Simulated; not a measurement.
**Be3ZnO: one candidate of a structure search**

Aim: relax a trial structure of Be3ZnO and see where it ends.

Method: DFT PBE, scalar-relativistic, plane waves, PAW.

1 further run of the same task is left out (it didn't finish).

### 1 The system as given

It takes space group Pm-3m (No. 221, cubic). The conventional cell has a = 3.719 Å, b = 3.719 Å, c = 3.719 Å, α = 90.00°, β = 90.00°, γ = 90.00°. Be (site symmetry 4/mmm) is surrounded by 2 Zn at 1.86 Å and 8 Be at 2.63 Å and 4 O at 2.63 Å. Around Zn (site symmetry m-3m) lie 6 Be at 1.86 Å. O (site symmetry m-3m) is surrounded by 12 Be at 2.63 Å.

Structure file:

```cif
data_structure
_symmetry_space_group_name_H-M 'Pm-3m'
_symmetry_Int_Tables_number 221
_cell_length_a 3.7193
_cell_length_b 3.7193
_cell_length_c 3.7193
_cell_angle_alpha 90.000
_cell_angle_beta 90.000
_cell_angle_gamma 90.000
_cell_volume 51.45
loop_
_atom_site_label
_atom_site_type_symbol
_atom_site_symmetry_multiplicity
_atom_site_Wyckoff_symbol
_atom_site_fract_x
_atom_site_fract_y
_atom_site_fract_z
_atom_site_occupancy
Be1 Be 3 c 0.00000 0.50000 0.50000 1
Zn1 Zn 1 b 0.50000 0.50000 0.50000 1
O1 O 1 a 0.00000 0.00000 0.00000 1
```

A structure generator made this guess: random cell by space group and Wyckoff sites (Pm-3m, No. 221). Lengths come from tabulated atomic sizes and are only a guess.

### 2 Probe: one point on a coarse mesh

Input file input.yaml:

```yaml
crystal:
  lattice:
    - [3.71926217, 0.0, 0.0]
    - [0.0, 3.71926217, 0.0]
    - [0.0, 0.0, 3.71926217]
  atoms:
    - { symbol: Be, position: [0.0, 0.5, 0.5] }
    - { symbol: Be, position: [0.5, 0.0, 0.5] }
    - { symbol: Be, position: [0.5, 0.5, 0.0] }
    - { symbol: Zn, position: [0.5, 0.5, 0.5] }
    - { symbol: O, position: [0.0, 0.0, 0.0] }
basis:
  ecutwfc: 420
kpoints:
  mp_grid: { grid: [6, 6, 6] }
hamiltonian:
  xc: pbe
scf:
  occupations: { method: gaussian, width: 0.1 }
  lower_state_search: "off"
output:
  forces: true
  stress: true
  eigenvalues: true
```

The run is started by

```sh
> dft run input.yaml --threads 1 --pin off --max-ram 2560MiB --backend cpu --events-out ev --progress --plain --runs-dir out
```

The program printed, shortened:

```text
Warning: RAYON_NUM_THREADS=1 ignored (pool sized by the plan → 1); use --threads N
[...]
Pseudopotentials: kind: paw
Pseudopotential: Be, paw, valence charge 2, recommended cutoff 420 eV (normal), Be.paw
Pseudopotential: Zn, paw, valence charge 12, recommended cutoff 420 eV (normal), Zn.paw
Pseudopotential: O, paw, valence charge 6, recommended cutoff 420 eV (normal), O.paw
Functional definition: PBE
[...]
Crystal: 5 atoms, lattice volume = 51.448 Å³
Basis set: ecut = 420 eV, 1021 PW (Γ), exchange–correlation on 50×50×50 points (8 copies of the dense FFT grid, shifted against one another)
Bands: 17, of which v1, the nominal top of the filled ones, is band 12 counted from 1 (11 counted from 0)
Symmetry: 48 space group operations
[...]
Fermi energy:    6.802833 eV
[...]
--- Forces (eV/Å), atoms counted from 1 ---
  atom   1  Be     0.00000000     0.00000000     0.00000000
  atom   2  Be    -0.00000000     0.00000000     0.00000000
  atom   3  Be    -0.00000000     0.00000000     0.00000000
  atom   4  Zn     0.00000000    -0.00000000    -0.00000000
  atom   5  O     -0.00000000    -0.00000000    -0.00000000
[...]
--- Stress (GPa, compression-positive) ---
       34.524910      -0.000000       0.000000
        0.000000      34.524910       0.000000
        0.000000       0.000000      34.524910
  P = ⅓ Tr σ = 34.5249 GPa (345.249 kbar)
--- Band table (eV; the first three rows and the last of 20) ---
  k-point 0: bands = ["-10.2967", "-2.4771", "-2.4771", "-2.0188", "-2.0188", "-2.0188", "-1.2479", "3.3006", "3.3006", "3.3006", "7.0463", "7.0463", "7.0464", "10.9045", "10.9045", "14.2363", "14.2363"]
[...]
```

Run time: 2 s. Hardware: 1 thread of Intel Xeon at 2.70GHz, shared host; peak memory 0.33 GiB.

Read-out: pressure 34.5 GPa, largest force 0.00 eV/Å, gap on this mesh none (metal). A cheap, loose relaxation comes first.

### 3 Spin check on a coarse mesh

input.yaml, as its differences from that of step 2:

```diff
@@ -10,3 +10,3 @@
     - { symbol: Zn, position: [0.5, 0.5, 0.5] }
-    - { symbol: O, position: [0.0, 0.0, 0.0] }
+    - { symbol: O, position: [0.0, 0.0, 0.0], spin: 1.0 }
 basis:
@@ -24 +24,4 @@
   eigenvalues: true
+  populations: true
+magnetization:
+  spin_polarized: true
```

The run is started by

```sh
> dft run input.yaml --threads 1 --pin off --max-ram 2560MiB --backend cpu --events-out ev --progress --plain --runs-dir out
```

The program printed, shortened:

```text
[...]
SCF converged after 47 iterations
Magnetization: 0.3731 μB (12.1866 up, 11.8134 down)
Absolute magnetization: 0.3887 μB (∫|ρ↑−ρ↓|, with the PAW one-centre terms)
Spin contamination: 0.0013 ħ² per cell (⟨S²⟩ above its minimum at these occupations)
[...]
  k-point 0 ↑: bands = ["-10.4288", "-2.4907", "-2.4907", "-2.0289", "-2.0289", "-2.0289", "-1.3121", "3.2156", "3.2156", "3.2156", "6.9404", "6.9404", "6.9404", "10.8856", "10.8856", "14.2084", "14.2084", "14.2084"]
[...]
--- Löwdin populations: 5 sites ---
  site symbol       q [e]    m [muB]
     0     Be      1.2236     0.0316
     1     Be      1.2236     0.0316
     2     Be      1.2236     0.0316
     3     Zn     11.5138     0.0007
     4      O      6.8999     0.1712
  spilling = 0.079814 (of n_electrons = 24.000000)
```

It took 23 s on 1 thread of Intel Xeon at 2.70GHz, shared host; peak memory 0.39 GiB.

Site by site:

```
atom  moment in the atom's sphere (μB)  Löwdin electrons
 Be1                              0.02              1.22
 Be2                              0.02              1.22
 Be3                              0.02              1.22
 Zn4                              0.01             11.51
  O5                              0.18              6.90
```

The Löwdin counts miss 1.92 of the 24 electrons, which the atomic orbitals do not span, so they are no charges.

The same cell is solved with trial moments on O. The largest site moment that stays is 0.18 μB and the cell's total 0.37 μB. The workflow keeps spin only above 0.25 μB on a site, so the next run goes without spin, although a moment survived, so a magnetic state may lie a little lower.

### 4 Coarse relaxation

input.yaml, as its differences from that of step 3:

```diff
@@ -10,3 +10,3 @@
     - { symbol: Zn, position: [0.5, 0.5, 0.5] }
-    - { symbol: O, position: [0.0, 0.0, 0.0], spin: 1.0 }
+    - { symbol: O, position: [0.0, 0.0, 0.0] }
 basis:
@@ -24,4 +24,6 @@
   eigenvalues: true
-  populations: true
-magnetization:
-  spin_polarized: true
+relax:
+  adjacent_minimum: "off"
+  f_tol: 0.04
+  max_steps: 70
+  cell: { stress_tol: 0.4 }
```

The run is started by

```sh
> dft run input.yaml --threads 1 --pin off --max-ram 2560MiB --backend cpu --events-out ev --progress --plain --runs-dir out
```

The program printed:

```text
Warning: RAYON_NUM_THREADS=1 ignored (pool sized by the plan → 1); use --threads N
Engine: dft, x86_64-unknown-linux-gnu
[... 5 set-up lines as earlier in the session ...]
  parameter kappa = 0.804
  parameter beta = 0.06672455060314922
  exchange = pbe_x(kappa = kappa, mu = beta*pi^2/3)
  correlation = pbe_c(beta = beta)
Crystal: 5 atoms, lattice volume = 51.448 Å³
Basis set: ecut = 420 eV, 1021 PW (Γ), exchange–correlation on 50×50×50 points (8 copies of the dense FFT grid, shifted against one another)
Bands: 17, of which v1, the nominal top of the filled ones, is band 12 counted from 1 (11 counted from 0)
[... 1 set-up line as earlier in the session ...]
Space group: Pm-3m (ITA 221), of the structure as read, at distance tolerance 3.7e-5 Å
k-points: 20 of 216
Non-local potential: Be, projectors of the file, l = 0: 2, l = 1: 2, l = 2: 1
Non-local potential: Zn, projectors of the file, l = 0: 2, l = 1: 2, l = 2: 3, l = 3: 1
Non-local potential: O, projectors of the file, l = 0: 2, l = 1: 2, l = 2: 1
PAW form: soft (Blöchl's): semilocal exchange-correlation on the pseudo side does not see the compensation charge
PAW one-centre angular grid: Be, 110 points (default); XC on 64 Gauss nodes
PAW one-centre angular grid: Zn, 590 points (default); XC on 64 Gauss nodes
PAW one-centre angular grid: O, 110 points (default); XC on 64 Gauss nodes
Initial density: superposition of atomic densities (neutral atoms: chi_scale 0, normalization atom), corrected by the library's trained network
Initial wavefunctions: pseudopotential atomic-orbital guess
Functional: x = pbe(κ = 0.804, μ = 0.2195149727645171), c = pbe(β = 0.06672455060314922)
SCF iter   1: F=—  HF=-4155.084924 eV  |F-HF|=—  |Δ(HF+E_count)|=         —  Δρ=1.88e-2  dr2=2.38e-1  ethr=1.77e-3  ⟨swp⟩=5.2  Hψ=1898  notcnv=0
preconditioner: auto → Kerker (q_TF=auto, 2.403 Å⁻¹)  [metal: Δε(μ)=0.065 eV  Ē_g=10.896 eV  σ=0.100 eV  W_gap=0.35  n_scr=18 (ndim 8)  ℏωp=25.4 eV  f_vac=0.000  D(μ)=4.13/eV (n_scr^D=56)]
SCF iter   2: F=—  HF=-4155.051392 eV  |F-HF|=—  |Δ(HF+E_count)|=   3.35e-2  Δρ=9.56e-3  dr2=6.62e-2  ethr=9.91e-4  ⟨swp⟩=2.0  Hψ=582  notcnv=0  defer=1
SCF iter   3: F=—  HF=-4155.044033 eV  |F-HF|=—  |Δ(HF+E_count)|=   7.36e-3  Δρ=4.54e-3  dr2=9.12e-3  ethr=2.76e-4  ⟨swp⟩=2.0  Hψ=652  notcnv=0  defer=1
SCF iter   4: F=—  HF=-4155.040018 eV  |F-HF|=—  |Δ(HF+E_count)|=   4.01e-3  Δρ=1.58e-3  dr2=7.11e-4  ethr=3.80e-5  ⟨swp⟩=2.0  Hψ=662  notcnv=0  defer=1
SCF iter   5: F=—  HF=-4155.040029 eV  |F-HF|=—  |Δ(HF+E_count)|=   1.06e-5  Δρ=2.15e-4  dr2=2.47e-5  ethr=2.96e-6  ⟨swp⟩=2.5  Hψ=617  notcnv=0  defer=1
SCF iter   6: F=—  HF=-4155.039892 eV  |F-HF|=—  |Δ(HF+E_count)|=   1.37e-4  Δρ=3.95e-5  dr2=5.29e-7  ethr=1.03e-7  ⟨swp⟩=2.2  Hψ=577  notcnv=0  defer=1
SCF iter   7: F=—  HF=-4155.039892 eV  |F-HF|=—  |Δ(HF+E_count)|=   5.61e-7  Δρ=2.02e-5  dr2=1.60e-7  ethr=4.17e-10  ⟨swp⟩=5.3  Hψ=1543  notcnv=0
SCF iter   8: F=-4155.039892 eV  HF=-4155.039892 eV  |F-HF|=5.02e-9  |Δ(HF+E_count)|=   2.65e-9  Δρ=5.77e-6  dr2=1.61e-8  ethr=4.17e-10  ⟨swp⟩=4.1  Hψ=1110  notcnv=0
SCF 1 converged in 8 iterations: F = -4155.039892 eV  dr2 = 1.61e-8
relax step   1: F+E_penalty+E_count = -4155.03989221 eV  Δ(F+E_penalty+E_count) = +0.000e0 eV  max|allowed force component| = 4.252e-29 eV/Å  Δτ_max = 0.0000 Å  P = +34.525 GPa  Ω = 51.448 Å³  (8 SCF iters, dr2 threshold 1.00e-7 eV, accepted)
Crystal: 5 atoms, lattice volume = 57.791 Å³
Basis set: ecut = 420 eV, 1141 PW (Γ), exchange–correlation on 50×50×50 points (8 copies of the dense FFT grid, shifted against one another)
Initial density: handed on by an earlier stage of this run
Initial wavefunctions: those handed on with the density
SCF iter   1: F=—  HF=-4156.235624 eV  |F-HF|=—  |Δ(HF+E_count)|=         —  Δρ=4.44e-2  dr2=1.84e0  ethr=3.10e-3  ⟨swp⟩=6.5  Hψ=1914  notcnv=0
preconditioner: auto → Kerker (q_TF=auto, 2.357 Å⁻¹)  [metal: Δε(μ)=0.003 eV  Ē_g=10.540 eV  σ=0.100 eV  W_gap=0.02  n_scr=18 (ndim 8)  ℏωp=23.9 eV  f_vac=0.000  D(μ)=6.06/eV (n_scr^D=80)]
SCF iter   2: F=—  HF=-4156.056369 eV  |F-HF|=—  |Δ(HF+E_count)|=   1.79e-1  Δρ=1.72e-2  dr2=3.53e-1  ethr=3.10e-3  ⟨swp⟩=1.6  Hψ=527  notcnv=0  defer=1
SCF iter   3: F=—  HF=-4156.013663 eV  |F-HF|=—  |Δ(HF+E_count)|=   4.27e-2  Δρ=3.86e-3  dr2=6.09e-3  ethr=1.47e-3  ⟨swp⟩=2.0  Hψ=406  notcnv=0  defer=2
SCF iter   4: F=—  HF=-4156.011128 eV  |F-HF|=—  |Δ(HF+E_count)|=   2.54e-3  Δρ=2.67e-3  dr2=3.50e-3  ethr=2.54e-5  ⟨swp⟩=2.3  Hψ=754  notcnv=0  defer=1
SCF iter   5: F=—  HF=-4156.010384 eV  |F-HF|=—  |Δ(HF+E_count)|=   7.43e-4  Δρ=1.19e-3  dr2=6.85e-4  ethr=1.46e-5  ⟨swp⟩=2.7  Hψ=556  notcnv=0  defer=1
SCF iter   6: F=—  HF=-4156.010238 eV  |F-HF|=—  |Δ(HF+E_count)|=   1.46e-4  Δρ=2.80e-4  dr2=4.48e-5  ethr=2.86e-6  ⟨swp⟩=2.9  Hψ=660  notcnv=0  defer=1
SCF iter   7: F=—  HF=-4156.010025 eV  |F-HF|=—  |Δ(HF+E_count)|=   2.13e-4  Δρ=5.38e-5  dr2=1.31e-6  ethr=1.87e-7  ⟨swp⟩=2.0  Hψ=575  notcnv=0  defer=1
SCF iter   8: F=-4156.010026 eV  HF=-4156.010026 eV  |F-HF|=3.18e-8  |Δ(HF+E_count)|=   4.91e-7  Δρ=8.05e-6  dr2=4.56e-8  ethr=2.08e-9  ⟨swp⟩=6.3  Hψ=1765  notcnv=0
SCF 2 converged in 8 iterations: F = -4156.010026 eV  dr2 = 4.56e-8
relax step   2: F+E_penalty+E_count = -4156.01002569 eV  Δ(F+E_penalty+E_count) = -9.701e-1 eV  max|allowed force component| = 4.950e-30 eV/Å  Δτ_max = 0.0000 Å  P = +16.454 GPa  Ω = 57.791 Å³  energy of the carried Pulay correction = -1.161e-2 eV  (8 SCF iters, dr2 threshold 5.00e-7 eV, accepted)
Crystal: 5 atoms, lattice volume = 65.075 Å³
Basis set: ecut = 420 eV, 1309 PW (Γ), exchange–correlation on 50×50×50 points (8 copies of the dense FFT grid, shifted against one another)
SCF iter   1: F=—  HF=-4156.681733 eV  |F-HF|=—  |Δ(HF+E_count)|=         —  Δρ=4.76e-2  dr2=2.45e0  ethr=3.10e-3  ⟨swp⟩=6.2  Hψ=1951  notcnv=0
preconditioner: auto → Kerker (q_TF=auto, 2.310 Å⁻¹)  [metal: Δε(μ)=0.014 eV  Ē_g=9.900 eV  σ=0.100 eV  W_gap=0.08  n_scr=18 (ndim 8)  ℏωp=22.6 eV  f_vac=0.000  D(μ)=6.52/eV (n_scr^D=80)]
SCF iter   2: F=—  HF=-4156.468075 eV  |F-HF|=—  |Δ(HF+E_count)|=   2.14e-1  Δρ=1.62e-2  dr2=3.64e-1  ethr=3.10e-3  ⟨swp⟩=1.4  Hψ=523  notcnv=0
SCF iter   3: F=—  HF=-4156.429322 eV  |F-HF|=—  |Δ(HF+E_count)|=   3.88e-2  Δρ=3.57e-3  dr2=6.42e-3  ethr=1.52e-3  ⟨swp⟩=1.8  Hψ=378  notcnv=0  defer=1
SCF iter   4: F=—  HF=-4156.427291 eV  |F-HF|=—  |Δ(HF+E_count)|=   2.03e-3  Δρ=2.45e-3  dr2=3.26e-3  ethr=2.68e-5  ⟨swp⟩=2.0  Hψ=688  notcnv=0  defer=1
SCF iter   5: F=—  HF=-4156.426628 eV  |F-HF|=—  |Δ(HF+E_count)|=   6.63e-4  Δρ=1.10e-3  dr2=6.37e-4  ethr=1.36e-5  ⟨swp⟩=2.8  Hψ=594  notcnv=0  defer=1
SCF iter   6: F=—  HF=-4156.426539 eV  |F-HF|=—  |Δ(HF+E_count)|=   8.91e-5  Δρ=3.06e-4  dr2=6.16e-5  ethr=2.65e-6  ⟨swp⟩=2.8  Hψ=624  notcnv=0  defer=1
SCF iter   7: F=—  HF=-4156.426704 eV  |F-HF|=—  |Δ(HF+E_count)|=   1.65e-4  Δρ=4.45e-5  dr2=1.00e-6  ethr=2.56e-7  ⟨swp⟩=2.0  Hψ=567  notcnv=0  defer=1
SCF iter   8: F=-4156.426705 eV  HF=-4156.426705 eV  |F-HF|=4.16e-8  |Δ(HF+E_count)|=   6.34e-7  Δρ=7.74e-6  dr2=3.81e-8  ethr=2.08e-9  ⟨swp⟩=6.3  Hψ=1783  notcnv=0
SCF 3 converged in 8 iterations: F = -4156.426705 eV  dr2 = 3.81e-8
relax step   3: F+E_penalty+E_count = -4156.42670453 eV  Δ(F+E_penalty+E_count) = -4.167e-1 eV  max|allowed force component| = 4.214e-30 eV/Å  Δτ_max = 0.0000 Å  P = +3.387 GPa  Ω = 65.075 Å³  energy of the carried Pulay correction = -2.340e-2 eV  (8 SCF iters, dr2 threshold 5.00e-7 eV, accepted)
[... 12 lines left out ...]
relax step   4: F+E_penalty+E_count = -4156.44753555 eV  Δ(F+E_penalty+E_count) = -2.083e-2 eV  max|allowed force component| = 4.917e-30 eV/Å  Δτ_max = 0.0000 Å  P = -0.597 GPa  Ω = 68.096 Å³  energy of the carried Pulay correction = -2.787e-2 eV  (7 SCF iters, dr2 threshold 5.00e-7 eV, accepted)
[... 10 lines left out ...]
relax step   5: F+E_penalty+E_count = -4156.44914937 eV  Δ(F+E_penalty+E_count) = -1.614e-3 eV  max|allowed force component| = 4.052e-29 eV/Å  Δτ_max = 0.0000 Å  P = +0.007 GPa  Ω = 67.607 Å³  energy of the carried Pulay correction = -2.716e-2 eV  (6 SCF iters, dr2 threshold 5.00e-7 eV, accepted)
[... 12 lines left out ...]
relax step   6: F+E_penalty+E_count = -4156.55574767 eV  Δ(F+E_penalty+E_count) = -1.066e-1 eV  max|allowed force component| = 6.674e-29 eV/Å  Δτ_max = 0.0000 Å  P = +1.972 GPa  Ω = 67.607 Å³  stress off target by 1.97e0 GPa  SCF on the basis re-selected at this cell (its energy is not comparable with the rows above)  (7 SCF iters)
[... 11 lines left out ...]
relax step   7: F+E_penalty+E_count = -4156.56494884 eV  Δ(F+E_penalty+E_count) = -9.201e-3 eV  max|allowed force component| = 8.407e-30 eV/Å  Δτ_max = 0.0000 Å  P = +0.381 GPa  Ω = 69.207 Å³  energy of the carried Pulay correction = -2.394e-3 eV  (6 SCF iters, dr2 threshold 5.00e-7 eV, accepted)
iter 1 solved again at ethr=2.27e-6 eV; its pass at ethr=3.10e-3 eV (dr2=5.46e-4 eV) is discarded
SCF iter   1: F=—  HF=-4156.567403 eV  |F-HF|=—  |Δ(HF+E_count)|=         —  Δρ=2.14e-4  dr2=3.33e-6  ethr=2.27e-6  ⟨swp⟩=2.0  Hψ=2597  notcnv=0
eigensolver tolerance schedule: the retry pair's looser diagonalisation over-reported the residual by 162.89 of it (diagonalisation noise at 0.14 of the residual, at the tolerance the schedule requests for it); recorded, not acted on — ethr = c·dr2/N_el stays at c = 1.0e-1
preconditioner: auto → Kerker (q_TF=auto, 2.287 Å⁻¹)  [metal: Δε(μ)=0.037 eV  Ē_g=9.423 eV  σ=0.100 eV  W_gap=0.20  n_scr=18 (ndim 8)  ℏωp=21.9 eV  f_vac=0.000  D(μ)=4.79/eV (n_scr^D=56)]
SCF iter   2: F=—  HF=-4156.567327 eV  |F-HF|=—  |Δ(HF+E_count)|=   7.63e-5  Δρ=1.06e-4  dr2=6.14e-7  ethr=1.39e-8  ⟨swp⟩=2.5  Hψ=578  notcnv=0
SCF iter   3: F=—  HF=-4156.567388 eV  |F-HF|=—  |Δ(HF+E_count)|=   6.15e-5  Δρ=1.72e-5  dr2=9.25e-8  ethr=2.56e-9  ⟨swp⟩=2.0  Hψ=567  notcnv=0
SCF iter   4: F=—  HF=-4156.567389 eV  |F-HF|=—  |Δ(HF+E_count)|=   8.25e-7  Δρ=9.80e-6  dr2=4.77e-8  ethr=3.85e-10  ⟨swp⟩=2.7  Hψ=532  notcnv=0
SCF iter   5: F=—  HF=-4156.567389 eV  |F-HF|=—  |Δ(HF+E_count)|=   2.45e-8  Δρ=3.53e-6  dr2=7.34e-9  ethr=1.99e-10  ⟨swp⟩=2.0  Hψ=440  notcnv=0
SCF iter   6: F=-4156.567389 eV  HF=-4156.567389 eV  |F-HF|=2.64e-11  |Δ(HF+E_count)|=   2.39e-8  Δρ=3.94e-7  dr2=8.26e-11  ethr=1.33e-11  ⟨swp⟩=4.0  Hψ=1065  notcnv=0
SCF 8 converged in 6 iterations: F = -4156.567389 eV  dr2 = 8.26e-11
relax step   8: F+E_penalty+E_count = -4156.56738902 eV  Δ(F+E_penalty+E_count) = -2.440e-3 eV  max|allowed force component| = 5.049e-30 eV/Å  Δτ_max = 0.0000 Å  P = +0.387 GPa  Ω = 69.207 Å³  stress off target by 3.87e-1 GPa  SCF on the basis re-selected at this cell (its energy is not comparable with the rows above)  (6 SCF iters)
basis re-selected at this cell: Δ(F+E_penalty+E_count) = -2.440e-3 eV, ΔP = +0.006 GPa vs the last step (what re-selecting the basis moved, of the pressure what is left beyond the Pulay correction that the steps carried, after the strain that the cell walked since its last selection, with what the two solves' SCF thresholds leave and, on support functions, any second-order correction that the steps lacked; it is no measure of the basis error at this ecutwfc). This SCF's stress stands 3.87e-1 GPa from its target on what of the cell is left free (relax.cell.stress_tol is 4.00e-1 GPa) and its largest allowed force component is 5.05e-30 eV/Å (relax.f_tol is 4.00e-2 eV/Å): within both
SCF converged after 6 iterations
Free energy (F): -4156.567389 eV
Harris-Foulkes:  -4156.567389 eV  (|F-HF|=2.64e-11)
Internal energy: -4156.543460 eV  (E = F + TS)
E sigma→0 (E₀):  -4156.555424 eV
Entropy (-TS):   -0.023929 eV (-4.786 meV/atom)
Fermi energy:    3.843612 eV
--- Per-component energies (eV) ---
  E_band       = -49.772718
  E_kinetic    = 348.956241
  E_local      = -2499.091183  (includes V_loc(G=0)·N_el)
  E_nonlocal   = 662.559894
  E_hartree    = 1024.665801
  E_xc         = -266.082219
  E_vxc        = -202.738166  (∫ρ·V_xc dr)
  E_paw        = -2147.443309  (= ΣΔE_a)
  E_vpaw       = -408.792999  (= ΣTr[D̂ρ^β])
  E_aug_tail   = 0.001855  (compensation charges beyond the density's cutoff)
  E_ewald      = -1280.110540
  E_smearing   = -0.023929  (= −TS)
  E_closure    = -0.000000  (closes the sum)
  Σ components = -4156.567389   (vs F -4156.567389, Δ=0.00e0)
--- Forces (eV/Å), atoms counted from 1 ---
  atom   1  Be     0.00000000    -0.00000000    -0.00000000
  atom   2  Be     0.00000000    -0.00000000     0.00000000
  atom   3  Be    -0.00000000    -0.00000000     0.00000000
  atom   4  Zn    -0.00000000    -0.00000000    -0.00000000
  atom   5  O     -0.00000000     0.00000000    -0.00000000
  max |Σ_I F_I| component: 6.31e-30 eV/Å
--- Stress (GPa, compression-positive) ---
        0.386608       0.000000       0.000000
        0.000000       0.386608       0.000000
        0.000000       0.000000       0.386608
  P = ⅓ Tr σ = 0.3866 GPa (3.866 kbar)
--- Band table (eV; the first three rows and the last of 20) ---
  k-point 0: bands = ["-12.1267", "-4.2825", "-4.2825", "-3.9177", "-3.9177", "-3.9177", "-3.3396", "1.5356", "1.5356", "1.5356", "4.1288", "4.1288", "4.1288", "6.9562", "6.9562", "9.9191", "10.2978"]
  k-point 1: bands = ["-12.1144", "-4.2899", "-4.2802", "-3.9323", "-3.9323", "-3.9171", "-3.2895", "1.2734", "1.6984", "1.6984", "3.6024", "4.0444", "4.0444", "7.0858", "7.6512", "9.8666", "9.8666"]
  k-point 2: bands = ["-12.0897", "-4.3068", "-4.2757", "-3.9608", "-3.9608", "-3.9159", "-3.1759", "0.7707", "2.1126", "2.1126", "2.9418", "3.7707", "3.7707", "7.4746", "8.6761", "8.9903", "9.1634"]
  k-point 19: bands = ["-12.0013", "-4.3094", "-4.3094", "-4.0579", "-4.0579", "-4.0579", "-1.7420", "1.4376", "1.4376", "1.4376", "2.1156", "2.1156", "2.1156", "6.8040", "6.8040", "6.8040", "12.6588"]
--- Relaxed structure (6 steps of the walk, 6 accepted, 2 SCFs on fresh bases) ---
  F+E_penalty+E_count = -4156.56738902 eV   max|allowed force component| = 5.049e-30 eV/Å   (the final SCF, on the basis selected at the relaxed cell)
  cell:  # Å, volume = 69.2069 Å³
    - [4.105660553744727, 1.4925957069001078e-33, -1.6049416203226964e-34]
    - [9.790143883968448e-34, 4.105660553744727, 5.135813185032629e-34]
    - [-1.1876567990387953e-33, 5.135813185032629e-34, 4.105660553744727]
  atoms:
    - { symbol: Be, position: [1.3485047124025182e-36, 0.5, 0.5] }
    - { symbol: Be, position: [0.5, -1.833966409192032e-36, 0.5] }
    - { symbol: Be, position: [0.5, 0.5, 5.394018850466555e-37] }
    - { symbol: Zn, position: [0.5, 0.5, 0.5] }
    - { symbol: O, position: [9.978934873004706e-36, -7.551626390186413e-37, 5.394018850231129e-37] }
```

It took 18 s on 1 thread of Intel Xeon at 2.70GHz, shared host; peak memory 0.37 GiB.

Relaxation path:

| step | E - E(step 1) (eV/cell) | largest force component (eV/Å) | pressure (GPa) | volume (Å³) |
| --- | --- | --- | --- | --- |
| 1 | 0.0000 | 0.0000 | 34.52 | 51.45 |
| 2 | -0.9701 | 0.0000 | 16.45 | 57.79 |
| 3 | -1.3868 | 0.0000 | 3.39 | 65.08 |
| 4 | -1.4076 | 0.0000 | -0.60 | 68.10 |
| 5 | -1.4093 | 0.0000 | 0.01 | 67.61 |
| 6 | -1.5159 | 0.0000 | 1.97 | 67.61 |
| 7 | -1.5251 | 0.0000 | 0.38 | 69.21 |
| 8 | -1.5275 | 0.0000 | 0.39 | 69.21 |

Step 1 is the start. Steps 6, 8 each repeat the geometry before them on a plane-wave basis chosen anew, so the energy can jump there without any move.

|  | before | after | change |
| --- | --- | --- | --- |
| a (Å) | 3.719 | 4.106 | +10.4 % |
| b (Å) | 3.719 | 4.106 | +10.4 % |
| c (Å) | 3.719 | 4.106 | +10.4 % |
| volume (Å³/atom) | 10.29 | 13.84 | +34.5 % |
| shortest distance (Å) | 1.860 | 2.053 | +10.4 % |
| space group (0.01 Å) | Pm-3m | Pm-3m | same |

Forces and stress were held to the start's 48 operations: a distortion of lower symmetry was not tested.

(Part 1 of 2 ends here.)
